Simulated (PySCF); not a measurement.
# C6H12O2: a tour of settings

Which settings matter for C6H12O2 (`CCO[C@H](C)C(C)=O`), and how do bad ones show?

The runs use PySCF 2.14.0, with density-fitted response routines of our own; the level of theory stands in each step. All values are computed, except where a source is named. Atoms count from 0, in the outputs and in this text.

## Step 1: Starting geometry

20 atoms, charge 0, multiplicity 1; geometry from: GFN2-xTB.

Bonds of the start (Å): C0–C1 1.52, C1–O2 1.41, O2–C3 1.41, C3–C4 1.53, C3–C5 1.53, C5–C6 1.50, C5–O7 1.21, C0–H8 1.09, C0–H9 1.09, C0–H10 1.09, C1–H11 1.10, C1–H12 1.10, C3–H13 1.10, C4–H14 1.09, C4–H15 1.09, C4–H16 1.09, C6–H17 1.09, C6–H18 1.09, C6–H19 1.09.

## Step 2: NMR shieldings: CAM-B3LYP/ANO-RCC-VDZP in tetrahydrofuran

What the job is given:

```
{"job": {"kind": "nmr", "xc": "CAM-B3LYP", "basis": "ANO-RCC-VDZP", "solvent": "tetrahydrofuran", "pop": true, "scf": {"guess": "huckel"}}, "charge": 0, "multiplicity": 1}
C     -2.418141    -1.379414    -0.445266
C     -1.556275    -0.416294     0.353950
O     -0.603061     0.159450    -0.516522
C      0.287949     1.043262     0.127366
C      1.045480     1.823209    -0.948592
C      1.307335     0.308662     1.008127
C      1.882665    -0.941457     0.403866
O      1.636737     0.745431     2.081934
H     -1.808455    -2.185421    -0.844372
H     -3.191532    -1.799711     0.191028
H     -2.881813    -0.854325    -1.275511
H     -1.051051    -0.945035     1.176677
H     -2.177795     0.377342     0.797305
H     -0.269904     1.746436     0.768265
H      1.773208     2.484082    -0.485699
H      1.551252     1.131881    -1.616598
H      0.342535     2.413160    -1.530289
H      1.179033    -1.388391    -0.292698
H      2.785653    -0.667889    -0.140926
H      2.161032    -1.644301     1.184919
```

With the program's defaults for keys left out, this is: GIAO CAM-B3LYP/ANO-RCC-VDZP NMR shielding, non-relativistic, IEF-PCM tetrahydrofuran.

Run with:

```console
$ OMP_NUM_THREADS=1 python probes_run.py task.json out
```

One launch serves the whole session: the jobs run in the order shown.

What it wrote:

```text
final grid: 154128 points
cycle   1  E = -380.9268621019  dE =  9.458e-01  |g| = 5.056e+00  |ddm| = 7.345e+00
cycle   2  E = -374.1048784895  dE =  6.822e+00  |g| = 5.812e+00  |ddm| = 1.488e+01
cycle   3  E = -385.8048867714  dE = -1.170e+01  |g| = 1.361e+00  |ddm| = 1.411e+01
cycle   4  E = -386.1423524855  dE = -3.375e-01  |g| = 6.847e-01  |ddm| = 1.693e+00
cycle   5  E = -386.2363666182  dE = -9.401e-02  |g| = 1.999e-01  |ddm| = 6.061e-01
cycle   6  E = -386.2435011936  dE = -7.135e-03  |g| = 7.230e-02  |ddm| = 1.902e-01
cycle   7  E = -386.2446433414  dE = -1.142e-03  |g| = 1.206e-02  |ddm| = 7.424e-02
cycle   8  E = -386.2446695836  dE = -2.624e-05  |g| = 6.725e-03  |ddm| = 1.390e-02
cycle   9  E = -386.2446791539  dE = -9.570e-06  |g| = 2.813e-03  |ddm| = 5.943e-03
cycle  10  E = -386.2446810496  dE = -1.896e-06  |g| = 3.618e-04  |ddm| = 3.726e-03
cycle  11  E = -386.2446811051  dE = -5.549e-08  |g| = 1.197e-04  |ddm| = 8.123e-04
cycle  12  E = -386.2446811132  dE = -8.148e-09  |g| = 4.777e-05  |ddm| = 2.805e-04
cycle  13  E = -386.2446811162  dE = -2.921e-09  |g| = 1.674e-05  |ddm| = 2.263e-04
cycle  14  E = -386.2446811167  dE = -5.205e-10  |g| = 3.592e-06  |ddm| = 1.274e-04
converged SCF energy = -386.2446811167

GIAO shielding tensors (ppm)
atom      isotropic    diamagn.    paramagn.     s11        s22        s33       span
  0 C      172.632     238.496     -65.863    156.406    171.632    189.859     33.453
  1 C      121.507     240.683    -119.175     87.310    108.303    168.909     81.599
  2 O      257.813     397.540    -139.727    217.822    234.015    321.602    103.780
  3 C      100.819     245.602    -144.783     85.302     91.928    125.228     39.927
  4 C      169.263     240.174     -70.912    150.603    166.827    190.359     39.756
  5 C      -39.421     250.966    -290.386   -116.151   -101.251     99.140    215.291
  6 C      168.660     245.664     -77.004    150.322    161.141    194.517     44.195
  7 O     -260.122     400.209    -660.331   -800.496   -342.381    362.510   1163.006
  8 H       30.439      31.046      -0.608     26.478     29.394     35.444      8.966
  9 H       30.605      27.618       2.987     26.655     27.710     37.449     10.795
 10 H       30.450      29.687       0.763     26.830     28.703     35.818      8.988
 11 H       28.376      33.743      -5.367     23.848     28.981     32.300      8.451
 12 H       28.191      31.640      -3.449     23.744     28.065     32.764      9.020
 13 H       28.199      33.499      -5.300     25.374     28.173     31.050      5.676
 14 H       30.758      28.797       1.961     26.742     28.397     37.136     10.393
 15 H       30.499      31.888      -1.389     26.819     30.208     34.471      7.652
 16 H       30.248      29.993       0.255     26.568     28.060     36.118      9.550
 17 H       28.389      34.168      -5.779     23.833     28.905     32.429      8.597
 18 H       29.813      29.436       0.378     26.037     28.769     34.634      8.596
 19 H       30.215      29.837       0.378     27.261     27.986     35.397      8.136
```

It took 94 s on 1 thread of Intel Xeon Platinum 8375C at 2.90GHz, shared host; peak memory 1 GiB.

No reference compound was run at this level, so shieldings alone are listed. Atoms listed in one row are averaged.

```csv
atoms,environment,σ (ppm)
C5,ketone carbonyl carbon,-39.4
C3,"sp3 CH bonded to O, α to a carbonyl",100.8
C1,sp3 CH2 bonded to O,121.5
C6,methyl carbon α to a carbonyl,168.7
C4,methyl carbon,169.3
C0,methyl carbon,172.6
H12,hydrogen on an sp3 CH2 bonded to O,28.19
H13,"hydrogen on an sp3 CH bonded to O, α to a carbonyl",28.20
H11,hydrogen on an sp3 CH2 bonded to O,28.38
"H17, H18, H19",hydrogen on a methyl carbon α to a carbonyl,29.47
"H8, H9, H10",hydrogen on a methyl carbon,30.50
"H14, H15, H16",hydrogen on a methyl carbon,30.50
O7,ketone oxygen,-260.1
O2,ether oxygen,257.8
```

Charges from the same density, by scheme (e):

```csv
atoms,Mulliken,IAO,Hirshfeld,ESP fit
C0,0.32,-0.41,-0.14,-0.41
C1,0.37,-0.03,0.00,0.32
O2,-0.38,-0.43,-0.14,-0.47
C3,0.23,0.06,0.04,0.25
C4,0.32,-0.41,-0.14,-0.47
C5,0.27,0.41,0.19,0.65
C6,0.27,-0.48,-0.15,-0.37
O7,-0.40,-0.47,-0.29,-0.63
```

Mayer bond orders: C0–C1 1.03, C1–O2 0.99, O2–C3 1.01, C3–C4 1.01, C3–C5 0.99, C5–C6 1.04, C5–O7 2.01.

## Step 3: Spin-spin couplings: B3LYP/ANO-RCC-VDZP

Settings changed since step 2:

```diff
@@ -1,2 +1,2 @@
-{"job": {"kind": "nmr", "xc": "CAM-B3LYP", "basis": "ANO-RCC-VDZP", "solvent": "tetrahydrofuran", "pop": true, "scf": {"guess": "huckel"}}, "charge": 0, "multiplicity": 1}
+{"job": {"kind": "j", "xc": "B3LYP", "basis": "ANO-RCC-VDZP"}, "charge": 0, "multiplicity": 1}
 C     -2.418141    -1.379414    -0.445266
```

With the program's defaults for keys left out, this is: B3LYP/ANO-RCC-VDZP indirect spin-spin coupling, non-relativistic, gas phase.

What it wrote:

```text
coarse grid: 16128 points
cycle   1  E = -386.2194724247  dE =  9.265e-01  |g| = 1.001e+00  |ddm| = 6.003e+00
cycle   2  E = -385.6376202726  dE =  5.819e-01  |g| = 1.986e+00  |ddm| = 2.699e+00
cycle   3  E = -386.4131625941  dE = -7.755e-01  |g| = 2.759e-01  |ddm| = 1.917e+00
cycle   4  E = -386.4289876676  dE = -1.583e-02  |g| = 9.794e-02  |ddm| = 3.503e-01
cycle   5  E = -386.4305633663  dE = -1.576e-03  |g| = 4.120e-02  |ddm| = 1.110e-01
cycle   6  E = -386.4309029060  dE = -3.395e-04  |g| = 5.774e-03  |ddm| = 3.872e-02
cycle   7  E = -386.4309092495  dE = -6.343e-06  |g| = 1.520e-03  |ddm| = 5.102e-03
final grid: 154128 points
cycle   8  E = -386.4295164348  dE = -4.401e-05  |g| = 8.440e-03  |ddm| = 5.078e-02
cycle   9  E = -386.4294877726  dE =  2.866e-05  |g| = 1.454e-02  |ddm| = 1.797e-02
cycle  10  E = -386.4295312964  dE = -4.352e-05  |g| = 2.740e-03  |ddm| = 1.282e-02
cycle  11  E = -386.4295328171  dE = -1.521e-06  |g| = 2.621e-04  |ddm| = 2.218e-03
cycle  12  E = -386.4295328234  dE = -6.325e-09  |g| = 1.909e-04  |ddm| = 4.338e-04
cycle  13  E = -386.4295328305  dE = -7.121e-09  |g| = 2.465e-05  |ddm| = 2.053e-04
cycle  14  E = -386.4295328306  dE = -1.276e-10  |g| = 7.957e-06  |ddm| = 3.228e-05
converged SCF energy = -386.4295328306

Indirect spin-spin couplings (Hz)
  i      j    bonds     total        FC       PSO       DSO        SD
  0 C    1 C    1     82.652    83.130    -0.684     0.206         -
  0 C    2 O    2    -10.903   -11.002     0.117    -0.018         -
  0 C    3 C    3      5.190     5.266    -0.002    -0.073         -
  0 C    4 C    4     -0.188    -0.174     0.037    -0.050         -
  0 C    8 H    1    108.290   106.544     1.077     0.670         -
  0 C    9 H    1    101.374    99.543     1.204     0.627         -
  0 C   10 H    1    107.186   105.472     1.050     0.663         -
  0 C   11 H    2     -1.824    -1.728     0.049    -0.145         -
  0 C   12 H    2     -1.559    -1.450     0.064    -0.173         -
  0 C   13 H    4     -0.277    -0.218     0.183    -0.242         -
  1 C    2 O    1      3.449     3.568     0.029    -0.148         -
  1 C    3 C    2     -3.926    -3.646    -0.297     0.016         -
  1 C    4 C    3      4.709     4.768     0.021    -0.080         -
  1 C    5 C    3      0.366     0.336    -0.026     0.056         -
  1 C    8 H    2     -6.703    -6.638     0.032    -0.097         -
  1 C    9 H    2      1.115     1.065     0.152    -0.102         -
  1 C   10 H    2     -6.867    -6.817     0.049    -0.099         -
  1 C   11 H    1    122.968   121.705     0.174     1.089         -
  1 C   12 H    1    123.927   122.716     0.171     1.040         -
  1 C   13 H    3      5.188     5.116    -0.112     0.184         -
  1 C   14 H    4      1.098     1.183     0.260    -0.345         -
  1 C   15 H    4     -0.439    -0.352     0.215    -0.302         -
  1 C   16 H    4     -0.341    -0.266     0.152    -0.227         -
  1 C   17 H    5      0.274     0.218    -0.184     0.240         -
  1 C   18 H    5      0.217     0.286     0.193    -0.262         -
  2 O    3 C    1      2.028     1.741     0.457    -0.170         -
  2 O    4 C    2    -10.161   -10.231     0.094    -0.023         -
  2 O    5 C    2     -2.309    -2.741     0.473    -0.040         -
  2 O    6 C    3     -0.969    -1.046     0.101    -0.024         -
  2 O    8 H    3     -2.144    -1.966    -0.113    -0.065         -
  2 O    9 H    3    -15.218   -15.314    -0.128     0.225         -
  2 O   10 H    3     -3.273    -3.068    -0.120    -0.085         -
  2 O   11 H    2     -2.955    -2.437    -0.566     0.048         -
  2 O   12 H    2     -3.909    -3.424    -0.546     0.060         -
  2 O   13 H    2     -3.358    -2.856    -0.540     0.037         -
  2 O   14 H    3    -13.998   -14.114    -0.104     0.221         -
  2 O   15 H    3     -3.281    -3.064    -0.111    -0.105         -
  2 O   16 H    3     -1.957    -1.836    -0.051    -0.070         -
  2 O   17 H    4     -0.853    -0.942     0.408    -0.319         -
  2 O   18 H    4     -0.168    -0.202    -0.027     0.060         -
  2 O   19 H    4     -0.345    -0.386    -0.066     0.107         -
  3 C    4 C    1     72.105    72.569    -0.724     0.260         -
  3 C    5 C    1     81.277    82.594    -1.675     0.358         -
  3 C    6 C    2      9.654     9.658    -0.044     0.040         -
  3 C    7 O    2     -2.515    -3.579     1.057     0.007         -
  3 C    8 H    4     -0.404    -0.329     0.161    -0.236         -
  3 C    9 H    4      1.075     1.155     0.221    -0.301         -
  3 C   10 H    4     -0.368    -0.286     0.155    -0.236         -
  3 C   11 H    3      1.963     1.993    -0.189     0.159         -
  3 C   12 H    3      2.405     2.398    -0.120     0.127         -
  3 C   13 H    1    131.553   130.269    -0.064     1.348         -
  3 C   14 H    2      0.827     0.750     0.028     0.049         -
  3 C   15 H    2     -6.853    -6.880    -0.026     0.052         -
  3 C   16 H    2     -5.436    -5.403    -0.066     0.033         -
  3 C   17 H    3      0.591     0.584    -0.237     0.244         -
  3 C   18 H    3     -0.634    -0.620     0.025    -0.039         -
  3 C   19 H    3      3.185     3.266     0.241    -0.322         -
  4 C    5 C    2     -1.189    -1.117    -0.147     0.076         -
  4 C    6 C    3     -0.291    -0.315     0.018     0.006         -
  4 C    7 O    3     -1.655    -1.518    -0.160     0.023         -
  4 C   11 H    4     -0.510    -0.437     0.228    -0.301         -
  4 C   12 H    4     -0.243    -0.193     0.159    -0.209         -
  4 C   13 H    2     -2.538    -2.479    -0.005    -0.053         -
  4 C   14 H    1    105.820   104.061     1.030     0.728         -
  4 C   15 H    1    110.093   108.365     0.952     0.776         -
  4 C   16 H    1    107.470   105.768     0.979     0.723         -
  4 C   17 H    4     -0.160    -0.162    -0.016     0.017         -
  4 C   18 H    4      0.706     0.671    -0.108     0.142         -
  4 C   19 H    4      0.380     0.451     0.250    -0.321         -
  5 C    6 C    1     88.019    89.886    -2.149     0.282         -
  5 C    7 O    1    -20.451   -41.137    20.781    -0.095         -
  5 C   11 H    4      0.267     0.025    -0.334     0.576         -
  5 C   12 H    4      0.329     0.307     0.034    -0.012         -
  5 C   13 H    2     -2.782    -2.658    -0.305     0.181         -
  5 C   14 H    3      0.937     0.788    -0.123     0.272         -
  5 C   15 H    3      2.939     2.905    -0.193     0.226         -
  5 C   16 H    3      8.298     8.354     0.255    -0.311         -
  5 C   17 H    2     -5.264    -4.865    -0.540     0.141         -
  5 C   18 H    2     -8.169    -8.225    -0.075     0.132         -
  5 C   19 H    2     -6.053    -5.780    -0.305     0.032         -
  6 C    7 O    2     -0.330    -2.205     1.838     0.037         -
  6 C   11 H    5      0.445     0.354    -0.188     0.278         -
  6 C   13 H    3      1.836     1.928     0.319    -0.411         -
  6 C   15 H    4      0.368     0.253    -0.142     0.257         -
  6 C   16 H    4     -0.244    -0.195     0.249    -0.298         -
  6 C   17 H    1    112.508   110.744     0.940     0.824         -
  6 C   18 H    1     98.830    96.796     1.262     0.772         -
  6 C   19 H    1    105.709   103.899     1.067     0.743         -
  7 O   11 H    5     -0.404    -0.277    -0.072    -0.055         -
  7 O   13 H    3     -2.517    -2.770     0.299    -0.047         -
  7 O   14 H    4     -0.285    -0.163    -0.087    -0.035         -
  7 O   15 H    4      0.222     0.148    -0.084     0.158         -
  7 O   16 H    4     -0.470    -0.524    -0.138     0.192         -
  7 O   17 H    3     -4.669    -5.672     0.703     0.300         -
  7 O   18 H    3     -4.186    -4.430     0.083     0.160         -
  7 O   19 H    3     -2.785    -3.298     0.473     0.040         -
  8 H    9 H    2    -17.606   -17.191     2.311    -2.726         -
  8 H   10 H    2    -17.150   -16.791     2.193    -2.552         -
  8 H   11 H    3      5.251     5.236     0.216    -0.201         -
  8 H   12 H    3     13.329    14.130     1.978    -2.780         -
  8 H   13 H    5     -0.236     0.069     0.964    -1.269         -
  8 H   14 H    6     -0.168     0.050     0.705    -0.923         -
  8 H   17 H    7      0.395     0.024    -1.410     1.781         -
  9 H   10 H    2    -17.714   -17.283     2.331    -2.763         -
  9 H   11 H    3      1.572     1.581     0.344    -0.353         -
  9 H   12 H    3      2.225     2.215     0.326    -0.316         -
  9 H   13 H    5     -0.342    -0.158     0.649    -0.833         -
  9 H   14 H    6      0.203     0.437     0.774    -1.008         -
  9 H   18 H    7     -0.195     0.016     0.700    -0.911         -
 10 H   11 H    3     12.998    13.786     1.944    -2.732         -
 10 H   12 H    3      4.293     4.344     0.389    -0.440         -
 10 H   13 H    5     -0.158    -0.001     0.507    -0.664         -
 10 H   19 H    7     -0.169     0.023     0.641    -0.833         -
 11 H   12 H    2    -12.742   -12.496     1.393    -1.639         -
 11 H   13 H    4      0.991     0.896    -0.095     0.191         -
 11 H   14 H    5     -0.399    -0.124     0.872    -1.147         -
 11 H   15 H    5     -0.221     0.019     0.752    -0.992         -
 11 H   16 H    5     -0.246     0.076     0.999    -1.322         -
 11 H   17 H    6      0.410    -0.027    -1.323     1.759         -
 11 H   19 H    6      0.289     0.080    -0.653     0.861         -
 12 H   13 H    4      0.607    -0.018    -1.548     2.173         -
 12 H   14 H    5     -0.405    -0.182     0.720    -0.943         -
 12 H   15 H    5     -0.201     0.115     0.981    -1.297         -
 12 H   17 H    6     -0.317    -0.044     0.762    -1.035         -
 12 H   18 H    6     -0.249     0.077     1.020    -1.346         -
 13 H   14 H    3      1.651     1.579     0.174    -0.102         -
 13 H   15 H    3     12.437    13.171     1.853    -2.587         -
 13 H   16 H    3      5.957     5.869     0.077     0.011         -
 13 H   17 H    4     -0.311     0.114     1.127    -1.551         -
 13 H   18 H    4     -1.262    -0.821     1.239    -1.680         -
 13 H   19 H    4      1.098     1.522     1.187    -1.611         -
 14 H   15 H    2    -16.985   -16.641     2.082    -2.425         -
 14 H   16 H    2    -17.911   -17.530     2.159    -2.539         -
 14 H   19 H    5     -0.260     0.020     0.865    -1.144         -
 15 H   16 H    2    -17.630   -17.325     2.030    -2.335         -
 15 H   17 H    5      0.339     0.000    -0.953     1.292         -
 15 H   18 H    5      0.704     0.207    -1.395     1.891         -
 16 H   17 H    5     -0.173     0.031     0.649    -0.853         -
 16 H   18 H    5      0.762     0.976     0.753    -0.967         -
 16 H   19 H    5     -0.739    -0.374     1.158    -1.523         -
 17 H   18 H    2    -21.412   -21.185     1.945    -2.172         -
 17 H   19 H    2    -13.938   -13.587     2.109    -2.460         -
 18 H   19 H    2    -23.074   -22.817     2.110    -2.367         -
```

Wall time 42 s (1 thread of Intel Xeon Platinum 8375C at 2.90GHz, shared host); peak memory 1 GiB.

The basis is not made for couplings: without tight functions at the nuclei these values are rough.

Couplings of 1 Hz or more, nine at most for each number of bonds, with means over like pairs (isotopes 13C, 1H, 17O):

```csv
pair,bonds,J (Hz),Fermi contact (Hz),dihedral (°)
C3–H13,1,131.6,130.3,–
C1–H12,1,123.9,122.7,–
C1–H11,1,123.0,121.7,–
C4–H14,1,107.8,106.1,–
C6–H17,1,105.7,103.8,–
C0–H8,1,105.6,103.9,–
C5–C6,1,88.0,89.9,–
C0–C1,1,82.7,83.1,–
C3–C5,1,81.3,82.6,–
H17–H18,2,-19.5,-19.2,–
H14–H15,2,-17.5,-17.2,–
H8–H9,2,-17.5,-17.1,–
H11–H12,2,-12.7,-12.5,–
C0–O2,2,-10.9,-11.0,–
O2–C4,2,-10.2,-10.2,–
C3–C6,2,9.7,9.7,–
C5–H17,2,-6.5,-6.3,–
C1–H8,2,-4.2,-4.1,–
O2–H8,3,-6.9,-6.8,–
H13–H14,3,6.7,6.9,–
H8–H12,3,6.6,6.9,–
H8–H11,3,6.6,6.9,–
O2–H14,3,-6.4,-6.3,–
C0–C3,3,5.2,5.3,-178
C1–H13,3,5.2,5.1,-48
C1–C4,3,4.7,4.8,-168
C5–H14,3,4.1,4.0,–
```

The spin-dipole term was not solved, so all couplings lack that part.

The response was solved for the nuclei of C, H alone, so couplings that need other nuclei can be missing.

Quadrupole couplings from the field gradients of the same density:

```csv
atom,isotope,eQq/h (MHz),η
O7,17O,11.7,0.44
O2,17O,11.3,0.95
```

## Step 4: NMR shieldings: HF/6-31G-J

Settings changed since step 3:

```diff
@@ -1,2 +1,2 @@
-{"job": {"kind": "j", "xc": "B3LYP", "basis": "ANO-RCC-VDZP"}, "charge": 0, "multiplicity": 1}
+{"job": {"kind": "nmr", "xc": "HF", "basis": "6-31G-J", "pop": false, "scf": {"max_cycle": 2}}, "charge": 0, "multiplicity": 1}
 C     -2.418141    -1.379414    -0.445266
```

With the program's defaults for keys left out, this is: GIAO HF/6-31G-J NMR shielding, non-relativistic, gas phase.

What it wrote:

```text
final grid: 154128 points
cycle   1  E = -383.5900067774  dE =  1.792e+00  |g| = 8.699e-01  |ddm| = 3.856e+00
cycle   2  E = -383.6974973504  dE = -1.075e-01  |g| = 7.167e-01  |ddm| = 1.637e+00
SCF not converged, last energy = -383.6974973504
```

It took 1.6 s on 1 thread of Intel Xeon Platinum 8375C at 2.90GHz, shared host.

Diagnosis: The cap of 2 cycles ended the SCF at a gradient of 7.2e-01. The remedy is to raise the cap. Numbers printed on the way are no properties of the molecule.

## Step 5: NMR shieldings: KT3/cc-pCVDZ

Settings changed since step 4:

```diff
@@ -1,2 +1,2 @@
-{"job": {"kind": "nmr", "xc": "HF", "basis": "6-31G-J", "pop": false, "scf": {"max_cycle": 2}}, "charge": 0, "multiplicity": 1}
+{"job": {"kind": "nmr", "xc": "KT3", "basis": "cc-pCVDZ", "pop": true, "scf": {"level_shift": 2.0, "diis": false, "max_cycle": 95}}, "charge": 0, "multiplicity": 1}
 C     -2.418141    -1.379414    -0.445266
```

With the program's defaults for keys left out, this is: KT3/cc-pCVDZ.

What it wrote:

```text
KeyError: 'Element h (Z=1) not found in basis cc-pCVDZ version 0'
```

It took 0.01 s on 1 thread of Intel Xeon Platinum 8375C at 2.90GHz, shared host.

**What went wrong.** The basis cc-pCVDZ has no functions for an element of the molecule, so the input was refused before any integral. The remedy is to choose a basis that covers all elements.

(Part 1 of 2 ends here.)
